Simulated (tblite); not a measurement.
# C3H10O3Si2: the cost of one run

Programs: PySCF 2.14.0 with density-fitted response routines of our own, and tblite 0.8.0. All values are computed, except where a source is named. Atoms count from 0 throughout.

## (1) The starting structure

18 atoms, charge 0, multiplicity 1; geometry from: MMFF94s geometry.

Bonds of the start (Å): C0–H10 1.09, C0–H8 1.09, C0–H9 1.09, C0–O1 1.44, C2–O3 1.23, C2–Si4 1.91, C7–H15 1.09, C7–H16 1.10, C7–H17 1.10, O1–C2 1.35, O5–Si6 1.65, Si4–H11 1.50, Si4–H12 1.49, Si4–O5 1.66, Si6–C7 1.84, Si6–H13 1.49, Si6–H14 1.49.

## (2) GFN2-xTB relaxation, conformer 1

What the job is given:

```
{"job": {"xc": "GFN2-xTB", "basis": "xTB", "kind": "relax"}, "charge": 0, "multiplicity": 1}
C      4.011700    -0.531900    -0.052900
O      2.741100     0.091600     0.223400
C      1.859000     0.021400    -0.791700
O      2.059500    -0.484700    -1.894000
Si     0.137400     0.805600    -0.495900
O     -0.794100     0.028300     0.635300
Si    -2.312800     0.118800     1.271800
C     -3.632800    -0.371700     0.091200
H      4.499100    -0.029400    -0.889900
H      3.864300    -1.595800    -0.258000
H      4.635200    -0.429800     0.830700
H     -0.666100     0.858700    -1.756700
H      0.279500     2.226100    -0.059200
H     -2.363600    -0.766800     2.463100
H     -2.553700     1.512400     1.741400
H     -3.649900     0.277600    -0.779000
H     -4.626200    -0.315300     0.556600
H     -3.496400    -1.409000    -0.262300
```

Run with:

```bash
OMP_NUM_THREADS=1 python ens_run.py task.json out
```

The driver reads the study from task.json and runs its stages one after another.

**Question.** How long does this first job take on 1 thread of Intel Xeon at 2.80GHz, shared host?

About 2.6 s.
